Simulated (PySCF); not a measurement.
# CH6MgOSi (SMILES [CH3][Mg][O][SiH3]) at MP2/def2-SVPD

What is the vertical ionisation energy of CH6MgOSi at MP2/def2-SVPD? 

Program for the calculation: PySCF 2.14.0.

## 1. The structure to begin with

CH6MgOSi: 10 atoms, total charge 0, spin state singlet. SMILES: `[CH3][Mg][O][SiH3]`. The shape is that of a PBE0-D4/def2-TZVP optimisation.

Bond lengths: C1–Mg2 2.069 Å, Mg2–O3 1.799 Å, O3–Si4 1.610 Å, C1–H5 1.094 Å, C1–H6 1.094 Å, C1–H7 1.094 Å, Si4–H8 1.494 Å, Si4–H9 1.494 Å, Si4–H10 1.493 Å. Some angles: C1–Mg2–O3 179.9°, Mg2–O3–Si4 179.9°, Mg2–C1–H5 111.5°, Mg2–C1–H6 111.5°, Mg2–C1–H7 111.5°, O3–Si4–H8 111.6°, O3–Si4–H9 111.6°, O3–Si4–H10 111.6°, H5–C1–H6 107.4°, H5–C1–H7 107.4°.

## 2. A single-point energy at MP2/def2-SVPD

File job.py:

```python
from pyscf import gto, scf, mp

system = gto.Mole()
system.atom = [
    ('C', (-0.546800, 2.432300, -1.324800)),
    ('Mg', (-0.141100, 0.649700, -0.356200)),
    ('O', (0.213300, -0.900300, 0.486200)),
    ('Si', (0.527900, -2.286900, 1.240900)),
    ('H', (0.037600, 2.531000, -2.244300)),
    ('H', (-0.310600, 3.294200, -0.694000)),
    ('H', (-1.602800, 2.508500, -1.599500)),
    ('H', (1.988900, -2.448800, 1.505400)),
    ('H', (-0.173400, -2.367000, 2.557200)),
    ('H', (0.090200, -3.463800, 0.432300)),
]
system.verbose = 4
system.basis = 'def2-svpd'
system.max_memory = 1860
system.build()

mf = scf.RHF(system)
mf.conv_tol = 1e-10
mf.kernel()
if not mf.converged:
    mf = mf.newton().run(mf.mo_coeff, mf.mo_occ)

pt = mp.MP2(mf, frozen=8).run()
e_tot = pt.e_tot
print('E(%s) = %.9f' % ('MP2', e_tot))
```

Run with:

```sh
$ OMP_NUM_THREADS=1 python job.py
```

Log:

```text
PySCF version 2.14.0

[INPUT] num. atoms = 10
[INPUT] num. electrons = 46
[INPUT] charge = 0
[INPUT] spin (= nelec alpha-beta = 2S) = 0
[INPUT] symmetry False subgroup None
[INPUT] Mole.unit = angstrom
[INPUT] Symbol           X                Y                Z      unit          X                Y                Z       unit  Magmom
[INPUT]  1 C     -0.546800000000   2.432300000000  -1.324800000000 AA   -1.033302244912   4.596380852780  -2.503509169824 Bohr   0.0
[INPUT]  2 Mg    -0.141100000000   0.649700000000  -0.356200000000 AA   -0.266640356176   1.227755063130  -0.673120445570 Bohr   0.0
[INPUT]  3 O      0.213300000000  -0.900300000000   0.486200000000 AA    0.403078582370  -1.701320429946   0.918784841764 Bohr   0.0
[INPUT]  4 Si     0.527900000000  -2.286900000000   1.240900000000 AA    0.997586421158  -4.321614674268   2.344961147973 Bohr   0.0
[INPUT]  5 H      0.037600000000   2.531000000000  -2.244300000000 AA    0.071053702284   4.782896821274  -4.241112341361 Bohr   0.0
[INPUT]  6 H     -0.310600000000   3.294200000000  -0.694000000000 AA   -0.586948934290   6.225135799542  -1.311469930448 Bohr   0.0
[INPUT]  7 H     -1.602800000000   2.508500000000  -1.599500000000 AA   -3.028853032453   4.740377983471  -3.022616936242 Bohr   0.0
[INPUT]  8 H      1.988900000000  -2.448800000000   1.505400000000 AA    3.758476289147  -4.627561333835   2.844793707920 Bohr   0.0
[INPUT]  9 H     -0.173400000000  -2.367000000000   2.557200000000 AA   -0.327678510000  -4.472981736846   4.832407645738 Bohr   0.0
[INPUT] 10 H      0.090200000000  -3.463800000000   0.432300000000 AA    0.170453296436  -6.545633350268   0.816928603649 Bohr   0.0

nuclear repulsion = 174.869774612174
number of shells = 60
number of NR pGTOs = 204
number of NR cGTOs = 136
basis = def2-svpd
ecp = {}

******** <class 'pyscf.scf.hf.RHF'> ********
method = RHF
initial guess = minao
damping factor = 0
level_shift factor = 0
DIIS = <class 'pyscf.scf.diis.CDIIS'>
diis_start_cycle = 1
diis_space = 8
diis_damp = 0
SCF conv_tol = 1e-10
SCF conv_tol_grad = None
SCF max_cycles = 50
direct_scf = True
direct_scf_tol = 1e-13
Set gradient conv threshold to 1e-05
Initial guess from minao.
init E= -604.412903652759
  HOMO = -0.316094176933015  LUMO = -0.0611037672308519  gap/eV = 6.93864
cycle= 1 E= -604.487930326328  delta_E= -0.075  |g|= 0.669  |ddm|= 3.72
  HOMO = -0.314143206547214  LUMO = 0.0312905315852459  gap/eV = 9.39973
cycle= 2 E= -604.553554959812  delta_E= -0.0656  |g|= 0.499  |ddm|= 1.72
  HOMO = -0.38022144860154  LUMO = 0.0285631859742357  gap/eV = 11.12360
cycle= 3 E= -604.602676873613  delta_E= -0.0491  |g|= 0.0547  |ddm|= 0.457
  HOMO = -0.377758133213901  LUMO = 0.031126159559999  gap/eV = 11.12631
cycle= 4 E= -604.604445486047  delta_E= -0.00177  |g|= 0.00943  |ddm|= 0.356
  HOMO = -0.379796206649544  LUMO = 0.0309129308185594  gap/eV = 11.17596
cycle= 5 E= -604.604533157044  delta_E= -8.77e-05  |g|= 0.00453  |ddm|= 0.0787
  HOMO = -0.378972128790194  LUMO = 0.0309432219734114  gap/eV = 11.15436
cycle= 6 E= -604.604547991336  delta_E= -1.48e-05  |g|= 0.00138  |ddm|= 0.0285
  HOMO = -0.379375855215941  LUMO = 0.030881130488249  gap/eV = 11.16366
cycle= 7 E= -604.604549912219  delta_E= -1.92e-06  |g|= 0.000334  |ddm|= 0.00904
  HOMO = -0.379328970336631  LUMO = 0.0308871558226667  gap/eV = 11.16255
cycle= 8 E= -604.604549987529  delta_E= -7.53e-08  |g|= 5.95e-05  |ddm|= 0.00187
  HOMO = -0.379334835038873  LUMO = 0.0308853951416519  gap/eV = 11.16266
cycle= 9 E= -604.604549989831  delta_E= -2.3e-09  |g|= 1.4e-05  |ddm|= 0.000365
  HOMO = -0.379333919947118  LUMO = 0.0308854961305207  gap/eV = 11.16264
cycle= 10 E= -604.60454998999  delta_E= -1.6e-10  |g|= 2.95e-06  |ddm|= 9.35e-05
  HOMO = -0.379334059353313  LUMO = 0.0308853851673754  gap/eV = 11.16264
cycle= 11 E= -604.604549989998  delta_E= -8.19e-12  |g|= 5.77e-07  |ddm|= 3.39e-05
  HOMO = -0.379333994593205  LUMO = 0.0308854102448466  gap/eV = 11.16264
Extra cycle  E= -604.604549989999  delta_E= -2.27e-13  |g|= 2.42e-07  |ddm|= 1.87e-06
converged SCF energy = -604.604549989999

******** <class 'pyscf.mp.mp2.RMP2'> ********
nocc = 15, nmo = 128
frozen orbitals 8
E(RMP2) = -605.108524249296  E_corr = -0.503974259297852
E(SCS-RMP2) = -605.111384892713  E_corr = -0.506834902714234
E_corr(same-spin) = -0.11300100974214
E_corr(oppo-spin) = -0.390973249555712
E(MP2) = -605.108524249
```

It took 7.2 s on 1 thread of Arm Neoverse V1, shared host; peak memory 0.61 GiB.

## 3. The doublet cation

File run.py:

```python
from pyscf import gto, mp

mol = gto.M(
    atom='''
C       -0.546800       2.432300      -1.324800
Mg      -0.141100       0.649700      -0.356200
O        0.213300      -0.900300       0.486200
Si       0.527900      -2.286900       1.240900
H        0.037600       2.531000      -2.244300
H       -0.310600       3.294200      -0.694000
H       -1.602800       2.508500      -1.599500
H        1.988900      -2.448800       1.505400
H       -0.173400      -2.367000       2.557200
H        0.090200      -3.463800       0.432300
''',
    spin=1,
    max_memory=1860,
    charge=1,
    basis='def2-svpd',
    verbose=3,
)

calc0 = mol.UHF()
calc0.conv_tol = 1e-10
calc0.kernel()
if not calc0.converged:
    calc0 = calc0.newton().run(calc0.mo_coeff, calc0.mo_occ)

pt = mp.MP2(calc0, frozen=8).run()
energy = pt.e_tot
print('Final energy', energy)
```

Run with:

```sh
$ OMP_NUM_THREADS=1 python run.py
```

Log:

```text
converged SCF energy = -604.285149318762  <S^2> = 0.75591139  2S+1 = 2.0059027
E(UMP2) = -604.748534708868  E_corr = -0.463385390105451
E(SCS-UMP2) = -604.752855483694  E_corr = -0.467706164932
Final energy -604.748534708868
```

Run time: 15 s. Hardware: 1 thread of Arm Neoverse V1, shared host; peak memory 0.64 GiB.

## 4. Summary of results

At MP2/def2-SVPD, 8 core orbitals frozen:

| quantity | value |
| --- | --- |
| singlet CH6MgOSi: total energy | -605.10852 Eh |
| singlet CH6MgOSi: dipole moment (Hartree–Fock density) | 1.80 D |
| singlet CH6MgOSi: HOMO energy (Hartree–Fock orbitals) | -10.32 eV |
| singlet CH6MgOSi: LUMO energy (Hartree–Fock orbitals) | 0.84 eV |
| singlet CH6MgOSi: HOMO–LUMO gap (Hartree–Fock orbitals) | 11.16 eV |
| singlet CH6MgOSi: correlation energy (8 core orbitals frozen) | -504.0 mEh |
| doublet cation: total energy | -604.74853 Eh |
| doublet cation: HOMO energy (Hartree–Fock orbitals) (highest over α and β) | -14.61 eV |
| doublet cation: LUMO energy (Hartree–Fock orbitals) (lowest over α and β) | -7.55 eV |
| doublet cation: correlation energy (8 core orbitals frozen) | -463.4 mEh |
| doublet cation: ⟨S²⟩ of the reference determinant | 0.756 |
| vertical ionisation energy (to the doublet cation) | 9.796 eV |

What this shows: The vertical ionisation energy comes to 9.80 eV (945 kJ/mol). Mulliken charges (doublet cation) of the mean-field density run from -1.71 on O3 to +1.99 on Mg2; in a basis this large or diffuse they mean little.
